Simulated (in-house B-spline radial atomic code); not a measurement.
# Th⁴⁹⁺: partial-wave convergence of RPA

How many partial waves does Th⁴⁹⁺ need? The cut on the empty states is raised step by step on a PBE start.

Method: RPA, second order, AC-SOSEX and G0W0 (contour deformation) on a scalar-relativistic mean field, all electrons; no spin-orbit coupling, Breit or QED terms, no two-electron picture change. Code: an in-house B-spline radial atomic code, version 1.

### 1 The system

```
element        : thorium (Z = 90)
charge         : +49
electrons      : 41
configuration  : [Kr] 4d5
Hamiltonian    : scalar-relativistic (spin-free one-electron X2C), finite nucleus
values of lmax : 4, 5, 6, 7, 8, 9, 10, 11
```

The outer shells:

Th49+
```
[Kr] core
4d [↑ ][↑ ][↑ ][↑ ][↑ ]
```

### 2 Run with lmax = 4

Input settings:

```ini
Z = 90
electrons = 41.0
configuration = [Kr] 4d5
hamiltonian = x2c
method = pbe,pbe
lmax = 4
rms_radius = 5.7848
spin_polarised = True
box_radius = 2.13
intervals = 60
```

On the command line:

```bash
> python run_gw.py task.json out
```

The settings of every run stand in task.json; they run in order.

Main fields of the result record, rounded:

```text
{
  "status": "converged",
  "energies [hartree]": {
    "mean_field": -24765.96133,
    "exx_total": -24761.34253,
    "exchange": -362.4286479,
    "rpa": -3.8786675,
    "rpa_summed": -3.3108521,
    "direct_second_order": -4.1212378,
    "second_order_exchange": 1.1209376,
    "sosex": 1.0853675
  },
  "rpa_by_multipole [hartree]": [-0.697423, -1.52385, -0.645405, -0.318582, -0.0950263, -0.0278652, -0.00269671],
  "polarisability [bohr^3: independent particles, RPA]": [0.0289491, 0.0203868],
  "gap [hartree]": 10.83346,
  "levels [hartree]": [
    {"name": "4d up", "occ": 1, "e": -100.5344, "sx": -6.022126, "vxc": -4.636143, "sc": 0.01969648, "z": 0.9920757, "qp": -101.9197, "tail": -0.018985},
    {"name": "4p down", "occ": 1, "e": -112.0668, "sx": -5.433616, "vxc": -4.180666, "sc": -0.04677712, "z": 0.9916055, "qp": -113.3896, "tail": -0.023113},
    {"name": "4d down", "occ": 0, "e": -99.88813, "sx": -2.521875, "vxc": -3.984755, "sc": -0.1604081, "z": 0.9918673, "qp": -98.61859, "tail": -0.03293643}
  ]
}
```

Wall time 1.6 s (1 thread of AMD EPYC 7R43 (Zen 3), shared host); peak memory 0.15 GiB.

In the record, exx_total is the Hartree-Fock functional on the start's orbitals, rpa_summed the RPA energy up to lmax and rpa the same with the tail beyond it, gap the smallest same-spin excitation energy of the start. For a level, e is the start's value, sx and sc the exchange and correlation self-energies, vxc the start's own term, z the quasi-particle weight, and qp = e + sx − vxc + sc + tail. Deeper levels of weight under 0.85 meet poles of the self-energy and are not shown.

The 4d↑ level moves from -2735.68 to -2773.38 eV (weight 0.99).

The largest part of the RPA energy comes from multipole 1 (46 % of the sum).

### 3 Run with lmax = 5

Settings: those of step 2 with these lines changed.

```diff
@@ -5,3 +5,3 @@
 method = pbe,pbe
-lmax = 4
+lmax = 5
 rms_radius = 5.7848
```

Result record:

```text
{
  "status": "converged",
  "energies [hartree]": {
    "mean_field": -24765.96133,
    "exx_total": -24761.34253,
    "exchange": -362.4286479,
    "rpa": -3.9124362,
    "rpa_summed": -3.5622481,
    "direct_second_order": -4.1487537,
    "second_order_exchange": 1.1707227,
    "sosex": 1.1348352
  },
  "rpa_by_multipole [hartree]": [-0.697423, -1.52385, -0.645405, -0.450442, -0.167232, -0.0651353, -0.0114442, -0.00131307],
  "polarisability [bohr^3: independent particles, RPA]": [0.0289491, 0.0203868],
  "gap [hartree]": 10.83346,
  "levels [hartree]": [
    {"name": "4d up", "occ": 1, "e": -100.5344, "sx": -6.022126, "vxc": -4.636143, "sc": 0.007281473, "z": 0.9920002, "qp": -101.9304, "tail": -0.01729244},
    {"name": "4p down", "occ": 1, "e": -112.0668, "sx": -5.433616, "vxc": -4.180666, "sc": -0.05929177, "z": 0.9915544, "qp": -113.3964, "tail": -0.01743167},
    {"name": "4d down", "occ": 0, "e": -99.88813, "sx": -2.521875, "vxc": -3.984755, "sc": -0.1747548, "z": 0.991795, "qp": -98.61998, "tail": -0.01998326}
  ]
}
```

Run time: 1.8 s. Hardware: 1 thread of AMD EPYC 7R43 (Zen 3), shared host; peak memory 0.15 GiB.

G0W0 moves 4d↑ down by 38.0 eV, to -2773.67 eV.

### 4 Run with lmax = 6

Settings: those of step 3 with these lines changed.

```diff
@@ -5,3 +5,3 @@
 method = pbe,pbe
-lmax = 5
+lmax = 6
 rms_radius = 5.7848
```

Result record:

```text
{
  "status": "converged",
  "energies [hartree]": {
    "mean_field": -24765.96133,
    "exx_total": -24761.34253,
    "exchange": -362.4286479,
    "rpa": -3.8951284,
    "rpa_summed": -3.6847499,
    "direct_second_order": -4.1280083,
    "second_order_exchange": 1.1764734,
    "sosex": 1.1409107
  },
  "rpa_by_multipole [hartree]": [-0.697423, -1.52385, -0.645405, -0.450442, -0.227552, -0.103593, -0.0297603, -0.00598703, -0.000734066],
  "polarisability [bohr^3: independent particles, RPA]": [0.0289491, 0.0203868],
  "gap [hartree]": 10.83346,
  "levels [hartree]": [
    {"name": "4d up", "occ": 1, "e": -100.5344, "sx": -6.022126, "vxc": -4.636143, "sc": 0.0009584714, "z": 0.9919773, "qp": -101.9303, "tail": -0.01085852},
    {"name": "4p down", "occ": 1, "e": -112.0668, "sx": -5.433616, "vxc": -4.180666, "sc": -0.06531358, "z": 0.9915375, "qp": -113.3954, "tail": -0.01034139},
    {"name": "4d down", "occ": 0, "e": -99.88813, "sx": -2.521875, "vxc": -3.984755, "sc": -0.1820555, "z": 0.9917743, "qp": -98.61984, "tail": -0.01253765}
  ]
}
```

It took 2 s on 1 thread of AMD EPYC 7R43 (Zen 3), shared host; peak memory 0.15 GiB.

G0W0 moves 4d↑ down by 38.0 eV, to -2773.66 eV.

### 5 Run with lmax = 7

Settings: those of step 4 with these lines changed.

```diff
@@ -5,3 +5,3 @@
 method = pbe,pbe
-lmax = 6
+lmax = 7
 rms_radius = 5.7848
```

Result record:

```text
{
  "status": "converged",
  "energies [hartree]": {
    "mean_field": -24765.96133,
    "exx_total": -24761.34253,
    "exchange": -362.4286479,
    "rpa": -3.8827192,
    "rpa_summed": -3.7497849,
    "direct_second_order": -4.114734,
    "second_order_exchange": 1.1760966,
    "sosex": 1.1406142
  },
  "rpa_by_multipole [hartree]": [-0.697423, -1.52385, -0.645405, -0.450442, -0.227552, -0.135532, -0.049545, -0.0161082, -0.00347837, -0.000446203],
  "polarisability [bohr^3: independent particles, RPA]": [0.0289491, 0.0203868],
  "gap [hartree]": 10.83346,
  "levels [hartree]": [
    {"name": "4d up", "occ": 1, "e": -100.5344, "sx": -6.022126, "vxc": -4.636143, "sc": -0.002817593, "z": 0.9919687, "qp": -101.9309, "tail": -0.007718315},
    {"name": "4p down", "occ": 1, "e": -112.0668, "sx": -5.433616, "vxc": -4.180666, "sc": -0.06833082, "z": 0.9915316, "qp": -113.3942, "tail": -0.006167312},
    {"name": "4d down", "occ": 0, "e": -99.88813, "sx": -2.521875, "vxc": -3.984755, "sc": -0.185848, "z": 0.9917669, "qp": -98.61885, "tail": -0.007752051}
  ]
}
```

Wall time 2.3 s (1 thread of AMD EPYC 7R43 (Zen 3), shared host); peak memory 0.15 GiB.

Highest level 4d↑: -2735.68 eV in the start, -2773.68 eV after G0W0, weight 0.99.

### 6 Run with lmax = 8

Settings: those of step 5 with these lines changed.

```diff
@@ -5,3 +5,3 @@
 method = pbe,pbe
-lmax = 7
+lmax = 8
 rms_radius = 5.7848
```

Result record:

```text
{
  "status": "converged",
  "energies [hartree]": {
    "mean_field": -24765.96133,
    "exx_total": -24761.34253,
    "exchange": -362.4286479,
    "rpa": -3.8706164,
    "rpa_summed": -3.785616,
    "direct_second_order": -4.1022619,
    "second_order_exchange": 1.1714143,
    "sosex": 1.1360257
  },
  "rpa_by_multipole [hartree]": [-0.697423, -1.52385, -0.645405, -0.450442, -0.227552, -0.135532, -0.0660943, -0.0273373, -0.00952271, -0.00216697, -0.000287606],
  "polarisability [bohr^3: independent particles, RPA]": [0.0289491, 0.0203868],
  "gap [hartree]": 10.83346,
  "levels [hartree]": [
    {"name": "4d up", "occ": 1, "e": -100.5344, "sx": -6.022126, "vxc": -4.636143, "sc": -0.004837439, "z": 0.9919652, "qp": -101.93, "tail": -0.004791514},
    {"name": "4p down", "occ": 1, "e": -112.0668, "sx": -5.433616, "vxc": -4.180666, "sc": -0.07001357, "z": 0.9915291, "qp": -113.3937, "tail": -0.003991904},
    {"name": "4d down", "occ": 0, "e": -99.88813, "sx": -2.521875, "vxc": -3.984755, "sc": -0.1878735, "z": 0.9917641, "qp": -98.61792, "tail": -0.004805136}
  ]
}
```

Run time: 2.5 s. Hardware: 1 thread of AMD EPYC 7R43 (Zen 3), shared host; peak memory 0.15 GiB.

G0W0 moves 4d↑ down by 38.0 eV, to -2773.66 eV.

### 7 Run with lmax = 9

Settings: those of step 6 with these lines changed.

```diff
@@ -5,3 +5,3 @@
 method = pbe,pbe
-lmax = 8
+lmax = 9
 rms_radius = 5.7848
```

Result record:

```text
{
  "status": "converged",
  "energies [hartree]": {
    "mean_field": -24765.96133,
    "exx_total": -24761.34253,
    "exchange": -362.4286479,
    "rpa": -3.8648346,
    "rpa_summed": -3.8070176,
    "direct_second_order": -4.0963832,
    "second_order_exchange": 1.1691378,
    "sosex": 1.133773
  },
  "rpa_by_multipole [hartree]": [-0.697423, -1.52385, -0.645405, -0.450442, -0.227552, -0.135532, -0.0660943, -0.036751, -0.0163669, -0.00598355, -0.00142104, -0.000193756],
  "polarisability [bohr^3: independent particles, RPA]": [0.0289491, 0.0203868],
  "gap [hartree]": 10.83346,
  "levels [hartree]": [
    {"name": "4d up", "occ": 1, "e": -100.5344, "sx": -6.022126, "vxc": -4.636143, "sc": -0.006016129, "z": 0.9919637, "qp": -101.9296, "tail": -0.003184178},
    {"name": "4p down", "occ": 1, "e": -112.0668, "sx": -5.433616, "vxc": -4.180666, "sc": -0.07102537, "z": 0.9915279, "qp": -113.3935, "tail": -0.002733377},
    {"name": "4d down", "occ": 0, "e": -99.88813, "sx": -2.521875, "vxc": -3.984755, "sc": -0.1890543, "z": 0.9917629, "qp": -98.61749, "tail": -0.00319008}
  ]
}
```

It took 2.8 s on 1 thread of AMD EPYC 7R43 (Zen 3), shared host; peak memory 0.16 GiB.

G0W0 moves 4d↑ down by 38.0 eV, to -2773.65 eV.

### 8 Run with lmax = 10

Settings: those of step 7 with these lines changed.

```diff
@@ -5,3 +5,3 @@
 method = pbe,pbe
-lmax = 9
+lmax = 10
 rms_radius = 5.7848
```

Result record:

```text
{
  "status": "converged",
  "energies [hartree]": {
    "mean_field": -24765.96133,
    "exx_total": -24761.34253,
    "exchange": -362.4286479,
    "rpa": -3.8617096,
    "rpa_summed": -3.8205836,
    "direct_second_order": -4.0932256,
    "second_order_exchange": 1.1678687,
    "sosex": 1.1325119
  },
  "rpa_by_multipole [hartree]": [-0.697423, -1.52385, -0.645405, -0.450442, -0.227552, -0.135532, -0.0660943, -0.036751, -0.0221045, -0.0103866, -0.0039355, -0.000969461, -0.000135174],
  "polarisability [bohr^3: independent particles, RPA]": [0.0289491, 0.0203868],
  "gap [hartree]": 10.83346,
  "levels [hartree]": [
    {"name": "4d up", "occ": 1, "e": -100.5344, "sx": -6.022126, "vxc": -4.636143, "sc": -0.006749818, "z": 0.9919629, "qp": -101.9293, "tail": -0.002224125},
    {"name": "4p down", "occ": 1, "e": -112.0668, "sx": -5.433616, "vxc": -4.180666, "sc": -0.07166918, "z": 0.9915273, "qp": -113.3933, "tail": -0.001951738},
    {"name": "4d down", "occ": 0, "e": -99.88813, "sx": -2.521875, "vxc": -3.984755, "sc": -0.1897888, "z": 0.9917624, "qp": -98.61726, "tail": -0.002226831}
  ]
}
```

Wall time 3.1 s (1 thread of AMD EPYC 7R43 (Zen 3), shared host); peak memory 0.16 GiB.

G0W0 moves 4d↑ down by 38.0 eV, to -2773.64 eV.

### 9 Run with lmax = 11

Settings: those of step 8 with these lines changed.

```diff
@@ -5,3 +5,3 @@
 method = pbe,pbe
-lmax = 10
+lmax = 11
 rms_radius = 5.7848
```

Result record:

```text
{
  "status": "converged",
  "energies [hartree]": {
    "mean_field": -24765.96133,
    "exx_total": -24761.34253,
    "exchange": -362.4286479,
    "rpa": -3.8598504,
    "rpa_summed": -3.8295854,
    "direct_second_order": -4.0913537,
    "second_order_exchange": 1.167088,
    "sosex": 1.1317345
  },
  "rpa_by_multipole [hartree]": [-0.697423, -1.52385, -0.645405, -0.450442, -0.227552, -0.135532, -0.0660943, -0.036751, -0.0221045, -0.0140742, -0.00688957, -0.00268434, -0.000683336, -9.70159e-05],
  "polarisability [bohr^3: independent particles, RPA]": [0.0289491, 0.0203868],
  "gap [hartree]": 10.83346,
  "levels [hartree]": [
    {"name": "4d up", "occ": 1, "e": -100.5344, "sx": -6.022126, "vxc": -4.636143, "sc": -0.007229686, "z": 0.9919624, "qp": -101.9292, "tail": -0.001613284},
    {"name": "4p down", "occ": 1, "e": -112.0668, "sx": -5.433616, "vxc": -4.180666, "sc": -0.07209733, "z": 0.991527, "qp": -113.3932, "tail": -0.001439478},
    {"name": "4d down", "occ": 0, "e": -99.88813, "sx": -2.521875, "vxc": -3.984755, "sc": -0.190269, "z": 0.9917621, "qp": -98.61713, "tail": -0.001614575}
  ]
}
```

It took 3.2 s on 1 thread of AMD EPYC 7R43 (Zen 3), shared host; peak memory 0.16 GiB.

The 4d↑ level moves from -2735.68 to -2773.64 eV (weight 0.99).

### 10 The members side by side

```tsv
lmax	level	mean field (eV)	G0W0 (eV)	weight	RPA (hartree)	RPA to lmax (hartree)	α, direct RPA (bohr³)	time	miss (eV)
4	4d↑	-2735.68	-2773.38	0.992	-3.87867	-3.31085	0.02039	1.6 s	+36.4
5	4d↑	-2735.68	-2773.67	0.992	-3.91244	-3.56225	0.02039	1.8 s	+36.7
6	4d↑	-2735.68	-2773.66	0.992	-3.89513	-3.68475	0.02039	2 s	+36.7
7	4d↑	-2735.68	-2773.68	0.992	-3.88272	-3.74978	0.02039	2.3 s	+36.7
8	4d↑	-2735.68	-2773.66	0.992	-3.87062	-3.78562	0.02039	2.5 s	+36.7
9	4d↑	-2735.68	-2773.65	0.992	-3.86483	-3.80702	0.02039	2.8 s	+36.6
10	4d↑	-2735.68	-2773.64	0.992	-3.86171	-3.82058	0.02039	3.1 s	+36.6
11	4d↑	-2735.68	-2773.64	0.992	-3.85985	-3.82959	0.02039	3.2 s	+36.6
```

The miss is the G0W0 removal energy (the level with its sign changed) less the tabulated theoretical ionisation energy, 2737.0 ± 4 eV. Times are single runs on a shared host.

### 11 Summary of results

```
                                          quantity                                                              value
   highest level, mean field (range over the runs)                                                        -2735.68 eV
         highest level, G0W0 (range over the runs)                                            -2773.68 to -2773.38 eV
                            RPA correlation energy                                           -3.912 to -3.860 hartree
                                         RPA+SOSEX                                         -2.7933 to -2.7281 hartree
tabulated theoretical ionisation energy (4d shell)  2737.0 ± 4 eV (NIST Atomic Spectra Database, ionization energies)
               G0W0 removal energy less that value                                                  +36.4 to +36.7 eV
```

What this shows: At lmax = 4 the plain sum holds 85.8 % of the last extrapolated value, at lmax = 11 it holds 99.2 %. With the tail added, the runs differ from the last by up to 1.4 %, and from lmax = 8 on all values lie within 0.5 % of the last; the plain sum reaches 99 % at lmax = 11. The extrapolated value still moves by 1.9 millihartree in the last step. The G0W0 level varies by 0.31 eV over the range. The time rises from 1.6 s to 3.2 s. At the highest cut G0W0 misses the tabulated theoretical ionisation energy, 2737.0 ± 4 eV, by +36.6 eV (+1.3 %). Spin-orbit coupling is left out: in so heavy and highly charged an ion the half-filled shell is really jj-coupled, so the high-spin state computed here is a model and the comparison is rough. Spin-orbit coupling, which splits the 4d shell strongly in so heavy an element, is left out.
